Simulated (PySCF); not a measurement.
**C₃H₈Si: runs on many settings**

Which settings matter for C₃H₈Si (`C=C(C)[SiH3]`)?

The runs use PySCF 2.14.0, with density-fitted response routines of our own; the level of theory stands in each step. All values are computed, except where a source is named. Atoms count from 0, in the outputs and in this text.

## 1. Starting geometry

12 atoms, charge 0, multiplicity 1; geometry from: GFN2-xTB.

Bonds of the start (Å): C0–C1 1.33, C1–C2 1.50, C1–Si3 1.89, C0–H4 1.08, C0–H5 1.08, C2–H6 1.09, C2–H7 1.09, C2–H8 1.09, Si3–H9 1.46, Si3–H10 1.47, Si3–H11 1.47.

## 2. Shielding tensors: PBE0/pcSseg-1

The job: settings as JSON, then the geometry in Å.

```
{"job": {"kind": "nmr", "xc": "PBE0", "basis": "pcSseg-1"}, "charge": 0, "multiplicity": 1}
C     -0.638009     1.440605     0.382157
C     -0.201480     0.221173     0.097546
C     -1.066205    -0.982761     0.323181
Si     1.520281    -0.107052    -0.606659
H     -0.029473     2.315606     0.224759
H     -1.623919     1.621869     0.786329
H     -0.579979    -1.669140     1.015633
H     -2.038270    -0.707577     0.729192
H     -1.217050    -1.516683    -0.614563
H      2.240693     1.155394    -0.769454
H      1.385418    -0.780437    -1.902885
H      2.249193    -0.991683     0.308737
```

With the program's defaults for keys left out, this is: GIAO PBE0/pcSseg-1 NMR shielding, non-relativistic, gas phase.

Launch:

```console
$ OMP_NUM_THREADS=1 python probes_run.py task.json out
```

This one command runs all jobs of the session in turn.

Output:

```text
coarse grid: 9848 points
cycle   1  E = -408.2402962396  dE =  1.394e-01  |g| = 3.286e-01  |ddm| = 2.937e+00
cycle   2  E = -408.2348701093  dE =  5.426e-03  |g| = 3.594e-01  |ddm| = 6.250e-01
cycle   3  E = -408.2699662903  dE = -3.510e-02  |g| = 2.763e-02  |ddm| = 3.564e-01
cycle   4  E = -408.2700477338  dE = -8.144e-05  |g| = 2.186e-02  |ddm| = 3.803e-02
cycle   5  E = -408.2701597524  dE = -1.120e-04  |g| = 5.286e-03  |ddm| = 1.934e-02
cycle   6  E = -408.2701671315  dE = -7.379e-06  |g| = 1.241e-03  |ddm| = 5.975e-03
final grid: 88528 points
cycle   7  E = -408.2937092777  dE = -1.822e-05  |g| = 6.008e-03  |ddm| = 1.809e-02
cycle   8  E = -408.2937064132  dE =  2.864e-06  |g| = 6.806e-03  |ddm| = 1.158e-02
cycle   9  E = -408.2937191246  dE = -1.271e-05  |g| = 2.399e-04  |ddm| = 6.346e-03
cycle  10  E = -408.2937191359  dE = -1.135e-08  |g| = 9.142e-05  |ddm| = 3.416e-04
cycle  11  E = -408.2937191377  dE = -1.847e-09  |g| = 3.292e-05  |ddm| = 1.067e-04
cycle  12  E = -408.2937191380  dE = -2.317e-10  |g| = 1.317e-05  |ddm| = 3.405e-05
converged SCF energy = -408.2937191380

GIAO shielding tensors (ppm)
atom      isotropic    diamagn.    paramagn.     s11        s22        s33       span
  0 C       50.336     253.256    -202.921    -63.032     71.747    142.291    205.323
  1 C       38.374     261.863    -223.489    -76.765     14.539    177.349    254.115
  2 C      158.584     247.481     -88.897    144.239    145.500    186.013     41.773
  3 Si     418.268     881.027    -462.760    370.481    414.743    469.578     99.097
  4 H       25.950      31.474      -5.523     22.932     24.592     30.327      7.394
  5 H       25.646      31.232      -5.586     22.315     25.311     29.313      6.998
  6 H       29.632      29.949      -0.317     25.877     28.394     34.625      8.749
  7 H       29.693      30.418      -0.725     26.300     28.223     34.555      8.255
  8 H       29.631      29.941      -0.310     25.874     28.394     34.625      8.751
  9 H       27.653      29.709      -2.057     24.478     26.227     32.253      7.775
 10 H       27.553      29.361      -1.808     24.647     25.973     32.039      7.392
 11 H       27.554      29.361      -1.807     24.645     25.978     32.040      7.395
```

It took 11 s on 1 thread of Arm Neoverse V1, shared host; peak memory 0.53 GiB.

Shifts follow as δ = σ(reference) − σ, with reference shieldings (ppm) from runs at the same level and on the same kind of geometry: 1H TMS 31.72, 13C TMS 186.9, 29Si TMS 349.2. The references are single molecules in the gas phase. Atoms listed in one row are averaged.

```csv
atoms,environment,σ (ppm),δ (ppm),δ scaled to CDCl3
C1,fully substituted alkene carbon,38.4,148.6,143.1
C0,terminal =CH2 carbon,50.3,136.6,131.4
C2,allylic methyl carbon,158.6,28.3,25.7
H5,hydrogen on a terminal =CH2 carbon,25.65,6.07,5.83
H4,hydrogen on a terminal =CH2 carbon,25.95,5.77,5.54
"H9, H10, H11",hydrogen on a silicon bonded to C,27.59,4.13,–
"H6, H7, H8",hydrogen on an allylic methyl carbon,29.65,2.07,2.05
Si3,"silicon bonded to C, 3 H",418.3,-69.1,–
```

The scaled column applies a straight-line fit of computed shieldings to shifts measured in CDCl3 (root-mean-square error 0.16 ppm for H, 1.9 ppm for C).

Charges from the same density, by scheme (e):

| atoms | Mulliken | IAO | Hirshfeld | ESP fit |
| --- | --- | --- | --- | --- |
| C0 | -0.09 | -0.31 | -0.10 | -0.54 |
| C1 | -0.59 | -0.24 | -0.08 | 0.15 |
| C2 | -0.19 | -0.42 | -0.12 | -0.44 |
| Si3 | 0.56 | 0.60 | 0.31 | 0.27 |

Mayer bond orders: C0–C1 1.97, C1–C2 1.04, C1–Si3 0.88.

The fields below are evaluated on a grid from the run's orbitals.

Frontier orbitals at PBE0/pcSseg-1, with the share of their density that lies nearest to each atom:

```csv
orbital,energy (eV),lies on
HOMO,-7.57,"C0, C1 about 36 % each"
LUMO,-0.04,"C0, C1 about 30 % each; H4, H5 about 8 % each; Si3 6 %"
```

ELF in a plane through or near 8 of the atoms.

Ten even steps from ' ' (0.00) to '@' (1.00):
```
                                                        
                                                        
                                                        
                        **@@@@%%..                      
              ::==::..::@@@@@@@@++                      
            **@@@@@@****@@@@@@@@==    ##@@%%##..        
          ::%%@@@@@@@@====%%@@##    ++@@@@@@@@##::      
            --@@@@@@##::::++--..  ::@@@@@@@@@@@@**      
                ..--==**%%%%++++==--%%@@@@@@@@%%==      
          ::==++==..::++..@@==@@==..++..++%%**::        
        ..@@@@@@@@%%**%%##==##@@::**==--  ::..          
        --@@@@@@@@##++::**++--==::    ..--::..          
        ..##@@@@%%++..::==--    ..::--==--..            
            ......--++**==::      ........              
                  ..::::..                              
                                                        
                                                        
                                                        
                                                        
                                                        
```
The map spans 10.0 Å across and 9.9 Å up, centred on the molecule. Atoms in the plane (x, y in Å): C0 (-0.7, 1.5), C1 (-0.2, 0.2), C2 (-1.1, -0.9), Si3 (1.6, -0.2), H4 (0.0, 2.3), H5 (-1.7, 1.7), H7 (-2.2, -0.6), H9 (2.4, 1.1).

log10 of the density (e/Å³) in the same plane.

Values, 10 rows by 14 columns:
```
-4.0 -4.0 -4.0 -4.0 -4.0 -4.0 -4.0 -4.0 -4.0 -4.0 -4.0 -4.0 -4.0 -4.0
-4.0 -4.0 -4.0 -4.0 -3.6 -3.0 -2.6 -2.6 -3.2 -3.9 -4.0 -4.0 -4.0 -4.0
-4.0 -4.0 -3.7 -2.7 -1.8 -1.4 -0.7 -0.7 -1.6 -2.6 -2.6 -2.9 -3.4 -4.0
-4.0 -4.0 -3.1 -1.7 -0.3  0.2  0.3 -0.1 -1.3 -1.3 -0.9 -1.4 -2.4 -3.4
-4.0 -4.0 -3.0 -2.0 -1.2 -0.3  0.3 -0.1 -0.6 -0.3  0.1 -0.8 -2.0 -3.1
-4.0 -3.6 -2.3 -1.0 -0.2 -0.1  0.3  0.1 -0.1  1.9 -0.5 -1.3 -2.3 -3.3
-4.0 -3.7 -2.4 -1.1 -0.3  0.4 -0.1 -1.1 -1.0 -0.6 -0.9 -1.7 -2.7 -3.6
-4.0 -4.0 -3.3 -2.5 -1.7 -1.0 -1.2 -2.0 -2.2 -2.0 -2.1 -2.6 -3.3 -4.0
-4.0 -4.0 -4.0 -3.8 -3.1 -2.7 -2.8 -3.2 -3.5 -3.3 -3.4 -3.8 -4.0 -4.0
-4.0 -4.0 -4.0 -4.0 -4.0 -4.0 -4.0 -4.0 -4.0 -4.0 -4.0 -4.0 -4.0 -4.0
```
The map spans 10.0 Å across and 9.9 Å up, centred on the molecule. Atoms in the plane (x, y in Å): C0 (-0.7, 1.5), C1 (-0.2, 0.2), C2 (-1.1, -0.9), Si3 (1.6, -0.2), H4 (0.0, 2.3), H5 (-1.7, 1.7), H7 (-2.2, -0.6), H9 (2.4, 1.1).

On the surface of density 0.002 e/bohr³ the electrostatic potential runs from -0.57 V near C0 to 0.84 V near H11.

## 3. Excited states and response: PBE0/def2-SVPD

Settings changed since step 2:

```diff
@@ -1,2 +1,2 @@
-{"job": {"kind": "nmr", "xc": "PBE0", "basis": "pcSseg-1"}, "charge": 0, "multiplicity": 1}
+{"job": {"kind": "uv", "xc": "PBE0", "basis": "def2-SVPD", "nstates": 6, "ntriplets": 2}, "charge": 0, "multiplicity": 1}
 C     -0.638009     1.440605     0.382157
```

Level: TDDFT PBE0/def2-SVPD, vertical, gas phase, core orbitals frozen in the response.

Output:

```text
coarse grid: 9848 points
cycle   1  E = -408.0679160514  dE =  1.100e-01  |g| = 3.122e-01  |ddm| = 4.332e+00
cycle   2  E = -408.0624253480  dE =  5.491e-03  |g| = 3.429e-01  |ddm| = 1.023e+00
cycle   3  E = -408.0956726013  dE = -3.325e-02  |g| = 2.912e-02  |ddm| = 5.122e-01
cycle   4  E = -408.0957725259  dE = -9.992e-05  |g| = 2.336e-02  |ddm| = 8.110e-02
cycle   5  E = -408.0959048097  dE = -1.323e-04  |g| = 5.169e-03  |ddm| = 3.734e-02
cycle   6  E = -408.0959121810  dE = -7.371e-06  |g| = 1.220e-03  |ddm| = 9.652e-03
final grid: 88528 points
cycle   7  E = -408.1495339305  dE = -1.867e-05  |g| = 5.794e-03  |ddm| = 7.856e-02
cycle   8  E = -408.1495308959  dE =  3.035e-06  |g| = 6.641e-03  |ddm| = 1.741e-02
cycle   9  E = -408.1495434985  dE = -1.260e-05  |g| = 2.417e-04  |ddm| = 9.370e-03
cycle  10  E = -408.1495435137  dE = -1.520e-08  |g| = 8.690e-05  |ddm| = 6.739e-04
cycle  11  E = -408.1495435155  dE = -1.794e-09  |g| = 2.790e-05  |ddm| = 2.073e-04
cycle  12  E = -408.1495435156  dE = -1.800e-10  |g| = 1.114e-05  |ddm| = 6.315e-05
converged SCF energy = -408.1495435156

Static polarisability (au): isotropic 65.472, principal 51.955 67.327 77.135

Singlet excitations
state   eV       nm        f      main configurations
  1   6.8241    181.7   0.00229   H-1->L 0.85, H->L+1 0.10
  2   6.9108    179.4   0.00048   H->L+1 0.85, H-1->L 0.12
  3   7.1033    174.5   0.38742   H->L 0.95
  4   7.5325    164.6   0.00038   H->L+2 0.90
  5   7.6427    162.2   0.00325   H->L+3 0.97
  6   8.0376    154.3   0.00850   H-1->L+1 0.96

Triplet excitations (Tamm-Dancoff, eV): 4.2646 6.2114
```

Wall time 13 s (1 thread of Arm Neoverse V1, shared host); peak memory 0.62 GiB.

Frontier orbitals and where they lie:

```
orbital     eV                         atoms
 HOMO−3  -9.79  Si3 39 %, H11 23 %, H10 22 %
 HOMO−2  -9.67   Si3 40 %, H9 31 %, H10 10 %
 HOMO−1  -8.65    C1 31 %, Si3 22 %, C2 12 %
   HOMO  -7.58      C0 37 %, C1 34 %, C2 8 %
   LUMO  -0.12     C0 35 %, C1 31 %, Si3 9 %
 LUMO+1   0.52    Si3 33 %, C2 13 %, C0 10 %
 LUMO+2   1.03  Si3 50 %, H10 13 %, H11 13 %
```

With each of the 6 states as a Gaussian band of 0.4 eV half-width at 1/e, the curve within the window shown has maxima at 175 nm (ε 16,000) L/(mol cm). Beyond the last state computed it falls off for lack of states. The curve at chosen wavelengths:

| nm | ε (L/mol/cm) |
| --- | --- |
| 149 | 204 |
| 151 | 297 |
| 153 | 389 |
| 155 | 490 |
| 157 | 665 |
| 159 | 1048 |
| 161 | 1833 |
| 163 | 3218 |
| 165 | 5300 |
| 167 | 7974 |
| 169 | 10880 |
| 171 | 13481 |
| 173 | 15235 |
| 175 | 15783 |
| 177 | 15071 |
| 179 | 13335 |
| 181 | 10988 |
| 183 | 8473 |
| 185 | 6143 |
| 187 | 4204 |
| 189 | 2728 |
| 191 | 1685 |
| 193 | 994 |
| 195 | 562 |
| 197 | 306 |
| 199 | 160 |

Leading natural transition orbitals of singlet state 3: the hole lies on C0, C1 about 33 % each; the particle on C0, C1 about 24 % each; H5 13 %; H4 9 %.

Leading natural transition orbitals of singlet state 1: the hole lies on C1 34 %; Si3 15 %; H5 11 %; the particle on C0, C1 about 31 % each; H4, H5 about 9 % each.

Ground-state properties from the same run:

| property | computed |
| --- | --- |
| dipole moment (D) | 0.57 |
| polarisability (Å³) | 9.70 |
| HOMO–LUMO gap (eV) | 7.46 |
| −ε(HOMO) (eV) | 7.58 |

## 4. Shielding tensors: PW91/STO-3G

Settings changed since step 3:

```diff
@@ -1,2 +1,2 @@
-{"job": {"kind": "uv", "xc": "PBE0", "basis": "def2-SVPD", "nstates": 6, "ntriplets": 2}, "charge": 0, "multiplicity": 1}
+{"job": {"kind": "nmr", "xc": "PW91", "basis": "STO-3G", "pop": true, "grid": 1}, "charge": 0, "multiplicity": 1}
 C     -0.638009     1.440605     0.382157
```

With the program's defaults for keys left out, this is: GIAO PW91/STO-3G NMR shielding, non-relativistic, gas phase.

Output:

```text
final grid: 41728 points
cycle   1  E = -403.7022531748  dE = -5.708e-02  |g| = 2.506e-01  |ddm| = 4.074e+00
cycle   2  E = -403.6999062050  dE =  2.347e-03  |g| = 2.639e-01  |ddm| = 7.792e-01
cycle   3  E = -403.7220620629  dE = -2.216e-02  |g| = 7.945e-02  |ddm| = 4.305e-01
cycle   4  E = -403.7239913575  dE = -1.929e-03  |g| = 1.123e-02  |ddm| = 1.072e-01
cycle   5  E = -403.7240356217  dE = -4.426e-05  |g| = 1.556e-03  |ddm| = 1.796e-02
cycle   6  E = -403.7240365240  dE = -9.023e-07  |g| = 3.751e-04  |ddm| = 2.794e-03
cycle   7  E = -403.7240365771  dE = -5.309e-08  |g| = 4.771e-05  |ddm| = 6.578e-04
cycle   8  E = -403.7240365779  dE = -8.076e-10  |g| = 1.434e-05  |ddm| = 9.506e-05
converged SCF energy = -403.7240365779

GIAO shielding tensors (ppm)
atom      isotropic    diamagn.    paramagn.     s11        s22        s33       span
  0 C      125.346     253.923    -128.578     42.023    136.769    197.245    155.222
  1 C      119.622     253.226    -133.604     39.244     99.034    220.586    181.342
  2 C      204.636     245.860     -41.224    193.112    197.057    223.739     30.627
  3 Si     568.827     870.071    -301.244    535.321    557.378    613.782     78.461
  4 H       27.779      32.441      -4.662     25.334     25.737     32.267      6.933
  5 H       27.646      32.092      -4.446     24.615     26.189     32.134      7.519
  6 H       31.494      31.207       0.287     26.710     29.856     37.915     11.206
  7 H       31.251      31.223       0.027     26.508     29.186     38.059     11.550
  8 H       31.494      31.201       0.293     26.709     29.857     37.915     11.206
  9 H       30.842      31.857      -1.015     26.845     28.942     36.740      9.894
 10 H       30.913      31.787      -0.874     27.102     28.889     36.748      9.646
 11 H       30.913      31.789      -0.876     27.099     28.895     36.745      9.646
```

It took 2.2 s on 1 thread of Arm Neoverse V1, shared host; peak memory 0.41 GiB.

In short: δ C1 111.6, C0 105.8, C2 26.5, Si3 -82.6, H5 5.31, H4 5.18 ppm.

(Part 1 of 2 ends here.)
